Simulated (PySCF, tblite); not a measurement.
# C5H7BBrF: geometry, infrared bands and NMR shifts

Wanted: the infrared bands and NMR shifts of C5H7BBrF (`FC1=CB(Br)CCC1`), by calculation.

Computed with tblite 0.8.0 and PySCF 2.14.0, with density-fitted response routines of our own, on a single molecule in the gas phase. Atoms are numbered from 0 throughout.

## Step 1: The molecule as given

15 atoms, charge 0, multiplicity 1; geometry from: force field or distance geometry start.

Bonds of the start (Å): F0–C1 1.37, C1–C2 1.33, C2–B3 1.56, B3–Br4 2.02, B3–C5 1.61, C5–C6 1.50, C6–C7 1.49, C7–C1 1.47, C2–H8 1.09, C5–H9 1.11, C5–H10 1.12, C6–H11 1.12, C6–H12 1.14, C7–H13 1.13, C7–H14 1.11.

## Step 2: Relaxing the molecule with GFN2-xTB

The job: settings as JSON, then the geometry in Å.

```
{"job": {"kind": "relax", "xc": "GFN2-xTB", "basis": "xTB"}, "charge": 0, "multiplicity": 1}
F     -0.411600     2.848900     0.120000
C     -0.159900     1.521200    -0.117800
C      1.049400     1.236300    -0.578500
B      1.423600    -0.243700    -0.879100
Br     3.384400    -0.740400    -0.901600
C      0.417400    -1.340900    -0.278600
C     -0.996100    -0.853200    -0.287500
C     -1.205000     0.537600     0.195600
H      1.755900     2.045300    -0.767900
H      0.502200    -2.278400    -0.860200
H      0.785900    -1.576900     0.757600
H     -1.409000    -1.085500    -1.299400
H     -1.560900    -1.530200     0.428200
H     -2.131900     0.917700    -0.333700
H     -1.448800     0.550200     1.275200
```

Started as:

```sh
$ OMP_NUM_THREADS=1 python probes_run.py task.json out
```

The driver reads the jobs from task.json and runs them one after another.

Output:

```text
step      E/eV     max force
  0    -661.87173    2.761
  1    -662.19258    1.773
  2    -662.31639    1.174
  3    -662.39559    0.658
  4    -662.42114    0.426
  5    -662.43999    0.330
  6    -662.45034    0.343
  7    -662.46065    0.246
  8    -662.46762    0.236
  9    -662.47562    0.225
 10    -662.48180    0.247
 11    -662.48701    0.199
 12    -662.49253    0.242
 13    -662.49946    0.282
 14    -662.50704    0.227
 15    -662.51412    0.211
 16    -662.52010    0.240
 17    -662.52603    0.217
 18    -662.53214    0.199
 19    -662.53708    0.157
 20    -662.54094    0.144
 21    -662.54462    0.192
 22    -662.54874    0.209
 23    -662.55286    0.163
 24    -662.55635    0.150
 25    -662.55921    0.145
 26    -662.56211    0.172
 27    -662.56539    0.184
 28    -662.56831    0.139
 29    -662.57039    0.103
 30    -662.57180    0.102
 31    -662.57296    0.094
 32    -662.57411    0.084
 33    -662.57515    0.080
 34    -662.57615    0.096
 35    -662.57726    0.102
 36    -662.57839    0.110
 37    -662.57930    0.063
 38    -662.57993    0.057
 39    -662.58030    0.056
 40    -662.58063    0.041
 41    -662.58094    0.043
 42    -662.58114    0.040
 43    -662.58128    0.033
 44    -662.58147    0.032
 45    -662.58174    0.036
 46    -662.58202    0.042
 47    -662.58221    0.043
 48    -662.58233    0.036
 49    -662.58244    0.027
 50    -662.58260    0.033
 51    -662.58276    0.033
 52    -662.58287    0.021
 53    -662.58292    0.015
 54    -662.58294    0.013
 55    -662.58297    0.013
 56    -662.58300    0.012
 57    -662.58302    0.012
 58    -662.58305    0.012
 59    -662.58308    0.013
 60    -662.58312    0.016
 61    -662.58316    0.015
 62    -662.58322    0.023
 63    -662.58332    0.031
 64    -662.58347    0.032
 65    -662.58363    0.031
 66    -662.58376    0.026
 67    -662.58386    0.022
 68    -662.58393    0.016
 69    -662.58398    0.014
 70    -662.58400    0.011
 71    -662.58402    0.010
```

The steps of the relaxation: (not every step is listed)

```csv
step,energy from step 0 (eV),largest force (eV/Å)
0,0.0000,2.7605
1,-0.3209,1.7729
2,-0.4447,1.1738
3,-0.5239,0.6578
4,-0.5494,0.4265
5,-0.5683,0.3297
6,-0.5786,0.3433
7,-0.5889,0.2459
8,-0.5959,0.2364
13,-0.6277,0.2819
18,-0.6604,0.1994
23,-0.6811,0.1629
28,-0.6966,0.1389
33,-0.7034,0.0798
38,-0.7082,0.0568
43,-0.7096,0.0328
48,-0.7106,0.0359
53,-0.7112,0.0152
58,-0.7113,0.0124
63,-0.7116,0.0308
66,-0.7120,0.0259
67,-0.7121,0.0223
68,-0.7122,0.0164
69,-0.7123,0.0139
70,-0.7123,0.0112
71,-0.7123,0.0103
```

Close pairs (by a distance rule), those that changed most:

```csv
bond,before (Å),after (Å),change (Å)
B3–Br4,2.023,1.879,-0.144
C6–H12,1.136,1.091,-0.044
C6–C7,1.487,1.529,+0.042
C7–H13,1.133,1.092,-0.041
C5–C6,1.495,1.534,+0.039
C5–H10,1.125,1.098,-0.027
C2–B3,1.556,1.531,-0.025
F0–C1,1.372,1.347,-0.025
```

The final coordinates are the input of the step that follows.

## Step 3: Vibrational analysis with GFN2-xTB

The job: settings as JSON, then the geometry in Å.

```
{"job": {"kind": "ir", "xc": "GFN2-xTB", "basis": "xTB"}, "charge": 0, "multiplicity": 1}
F     -0.584895     2.783899    -0.127571
C     -0.173388     1.502591    -0.189899
C      1.057646     1.205604    -0.618804
B      1.507887    -0.257215    -0.600532
Br     3.285787    -0.724653    -0.990300
C      0.441721    -1.349086    -0.180117
C     -0.993557    -0.845057    -0.376274
C     -1.192727     0.521074     0.280331
H      1.697470     2.023124    -0.924800
H      0.567032    -2.296864    -0.710367
H      0.586569    -1.586369     0.882023
H     -1.196413    -0.755565    -1.446097
H     -1.710912    -1.554259     0.040323
H     -2.188660     0.914780     0.065556
H     -1.107974     0.425986     1.368960
```

Output:

```text
mode    cm-1     km/mol
  1      69.8      1.94
  2     125.4      4.62
  3     173.7      6.60
  4     228.5      1.21
  5     262.7      0.67
  6     367.7      3.16
  7     392.3      5.37
  8     433.7     12.43
  9     451.3      6.75
 10     540.4      7.28
 11     672.8     37.42
 12     797.8      7.29
 13     831.8    108.75
 14     876.8     46.45
 15     892.9     17.69
 16     946.9     60.24
 17     971.8     18.41
 18     990.1     12.28
 19    1082.9     23.58
 20    1112.3     66.55
 21    1129.7     79.54
 22    1177.3     15.99
 23    1186.3      5.76
 24    1213.6      3.02
 25    1277.8     82.74
 26    1308.4     26.11
 27    1343.3     47.09
 28    1349.3     31.97
 29    1447.9     17.70
 30    1462.1     10.35
 31    1493.9      1.98
 32    1643.1    433.09
 33    2910.7     21.32
 34    2927.6     10.24
 35    2971.3     37.30
 36    2973.8     44.65
 37    2984.6     21.11
 38    2990.5     37.11
 39    3072.6     19.49
```

Which atoms move in the most intense modes:

```csv
cm⁻¹,km/mol,atoms
832,108.8,"F0 17 %, C7 14 %, B3 13 %, C2 12 %"
877,46.5,"H8 62 %, C2 19 %"
947,60.2,"B3 35 %, C7 16 %, H8 11 %"
1112,66.5,"H13 20 %, H8 17 %, C6 12 %, H12 11 %"
1130,79.5,"C1 23 %, H8 11 %"
1278,82.7,"H8 30 %, C2 18 %, C1 12 %, H14 11 %"
1343,47.1,"H11 24 %, C7 20 %, C6 14 %, H14 10 %"
1643,433.1,"C1 56 %, C2 40 %"
```

## Step 4: Nuclear shieldings: PBE0/pcSseg-1

Same as in step 3 but for these lines:

```diff
@@ -1,2 +1,2 @@
-{"job": {"kind": "ir", "xc": "GFN2-xTB", "basis": "xTB"}, "charge": 0, "multiplicity": 1}
+{"job": {"kind": "nmr", "xc": "PBE0", "basis": "pcSseg-1"}, "charge": 0, "multiplicity": 1}
 F     -0.584895     2.783899    -0.127571
```

Method: GIAO PBE0/pcSseg-1 NMR shielding, non-relativistic, gas phase.

Output:

```text
coarse grid: 61016 points
cycle   1  E = -2892.5874645143  dE = -7.539e-02  |g| = 8.944e-01  |ddm| = 3.691e+00
cycle   2  E = -2892.5297011186  dE =  5.776e-02  |g| = 8.704e-01  |ddm| = 9.919e-01
cycle   3  E = -2892.6543813498  dE = -1.247e-01  |g| = 2.507e-01  |ddm| = 7.303e-01
cycle   4  E = -2892.6683800108  dE = -1.400e-02  |g| = 7.732e-02  |ddm| = 2.531e-01
cycle   5  E = -2892.6697990534  dE = -1.419e-03  |g| = 1.818e-02  |ddm| = 8.033e-02
cycle   6  E = -2892.6698509719  dE = -5.192e-05  |g| = 5.518e-03  |ddm| = 1.735e-02
cycle   7  E = -2892.6698566610  dE = -5.689e-06  |g| = 1.113e-03  |ddm| = 4.960e-03
final grid: 129536 points
cycle   8  E = -2892.6698636169  dE =  1.847e-07  |g| = 1.537e-03  |ddm| = 3.127e-03
cycle   9  E = -2892.6698630567  dE =  5.602e-07  |g| = 2.277e-03  |ddm| = 3.255e-03
cycle  10  E = -2892.6698641528  dE = -1.096e-06  |g| = 1.792e-04  |ddm| = 1.898e-03
cycle  11  E = -2892.6698641584  dE = -5.582e-09  |g| = 2.445e-05  |ddm| = 1.417e-04
cycle  12  E = -2892.6698641585  dE = -7.458e-11  |g| = 4.494e-06  |ddm| = 1.889e-05
converged SCF energy = -2892.6698641585

GIAO shielding tensors (ppm)
atom      isotropic    diamagn.    paramagn.     s11        s22        s33       span
  0 F      206.743     473.834    -267.091     99.323    209.610    311.297    211.974
  1 C      -11.238     252.289    -263.527   -126.676     29.090     63.873    190.549
  2 C       71.084     260.312    -189.228    -12.815     68.737    157.329    170.144
  3 B       30.412     187.779    -157.367    -18.600      6.126    103.710    122.310
  4 Br    2197.897    3123.867    -925.969   1656.885   2251.401   2685.405   1028.519
  5 C      158.706     251.841     -93.134    145.118    160.800    170.202     25.084
  6 C      158.159     247.642     -89.483    143.235    162.353    168.889     25.654
  7 C      153.414     251.448     -98.034    145.969    151.083    163.189     17.220
  8 H       25.677      29.545      -3.868     22.973     24.202     29.856      6.882
  9 H       29.907      29.736       0.171     24.653     30.466     34.602      9.949
 10 H       30.487      30.621      -0.134     25.760     30.486     35.214      9.454
 11 H       29.938      30.875      -0.937     25.533     28.784     35.498      9.965
 12 H       29.743      30.181      -0.438     24.115     28.222     36.893     12.778
 13 H       29.347      29.537      -0.189     24.667     28.167     35.208     10.541
 14 H       29.153      30.581      -1.428     25.905     27.232     34.322      8.417
```

Wall time 62 s (1 thread of Arm Neoverse N1, shared host); peak memory 1 GiB.

The references, computed at this level on geometries of the same kind, shield at (ppm): 1H TMS 31.72, 13C TMS 186.9, 19F CFCl3 170.9, 11B BF3·OEt2 100.1, 79Br HBr 2622. Their shielding less the atom's gives the shift. The references are single molecules in the gas phase, so shifts against H2O, NH3, PH3, H3PO4 or CFCl3 are not on the usual liquid scales and can be off by tens of ppm. Atoms listed in one row are averaged.

```
   atoms                                    environment  σ (ppm)  δ (ppm)  δ scaled to CDCl3
      C1                fully substituted alkene carbon    -11.2    198.2              191.5
      C2                                      alkene CH     71.1    115.8              111.1
      C7                                allylic sp3 CH2    153.4     33.5               30.8
      C6                              sp3 CH2 in a ring    158.2     28.8               26.2
      C5                            sp3 CH2 bonded to B    158.7     28.2               25.6
      H8                       hydrogen on an alkene CH    25.68     6.04               5.80
H13, H14                 hydrogen on an allylic sp3 CH2    29.25     2.47               2.43
H11, H12               hydrogen on an sp3 CH2 in a ring    29.84     1.88               1.87
 H9, H10             hydrogen on an sp3 CH2 bonded to B    30.20     1.52               1.54
      F0                               vinylic fluorine    206.7    -35.8                  –
      B3  boron bonded to 2 C, Br, in a 6-membered ring     30.4     69.7                  –
     Br4                            bromine bonded to B     2198      424                  –
```

The scaled column applies a straight-line fit of computed shieldings to shifts measured in CDCl3, with any fitted terms for Cl, Br or S neighbours, and one for carbons that bear F (root-mean-square error 0.16 ppm for H, 1.9 ppm for C).

Charges from the same density, by scheme (e):

| atoms | Mulliken | IAO | Hirshfeld | ESP fit |
| --- | --- | --- | --- | --- |
| F0 | -0.26 | -0.26 | -0.07 | -0.21 |
| C1 | 0.27 | 0.37 | 0.14 | 0.45 |
| C2 | -0.39 | -0.36 | -0.17 | -0.48 |
| B3 | 0.59 | 0.13 | 0.14 | 0.22 |
| Br4 | -0.26 | -0.02 | -0.06 | -0.13 |
| C5 | -0.45 | -0.41 | -0.15 | -0.22 |
| C6 | -0.22 | -0.24 | -0.06 | 0.23 |
| C7 | -0.24 | -0.29 | -0.07 | -0.34 |

Mayer bond orders: F0–C1 0.96, C1–C2 1.77, C2–B3 1.04, B3–Br4 1.08, B3–C5 0.98, C5–C6 1.04, C6–C7 1.04, C7–C1 1.05.

Ring of atoms C1, C2, B3, C5, C6, C7: NICS(0) 0.0, NICS(1) -2.1, NICS(1)zz 1.9 ppm (means of both faces).

## Step 5: Outcome

| quantity | value |
| --- | --- |
| strongest single infrared mode (GFN2-xTB) | 1643 cm⁻¹, 433 km/mol |
| zero-point energy (GFN2-xTB) | 70.2 kcal/mol |
| 13C shifts against TMS (PBE0/pcSseg-1) | 198.2, 115.8, 33.5, 28.8, 28.2 ppm |
| 1H shifts against TMS (PBE0/pcSseg-1, means over atoms taken as alike) | 6.04, 2.47, 1.88, 1.52 ppm |
| 19F shifts against CFCl3 (PBE0/pcSseg-1) | -35.8 ppm |
| 11B shifts against BF3·OEt2 (PBE0/pcSseg-1) | 69.7 ppm |
| 79Br shifts against HBr (PBE0/pcSseg-1) | 424 ppm |

In words: Relaxing lowered the energy by 0.712 eV in 71 steps; the close pair that moved most is B3–Br4, from 2.023 to 1.879 Å. All 39 modes are real, so the xTB geometry is a minimum. The strongest single mode, at 1643 cm⁻¹, moves mainly C1 and C2. GFN2-xTB is a fitted tight-binding method: band positions and strengths are rough. Its intensities can rank the bands wrongly. The most deshielded hydrogen is H8 (hydrogen on an alkene CH), at 6.04 ppm: attached to an sp2 carbon and in the plane of the double bond. At PBE0/pcSseg-1: Shielding is most anisotropic at Br4 (span 1029 ppm, paramagnetic term -926 ppm). Spin-orbit coupling is left out, which matters for shieldings and couplings at and beside the heavy atoms.
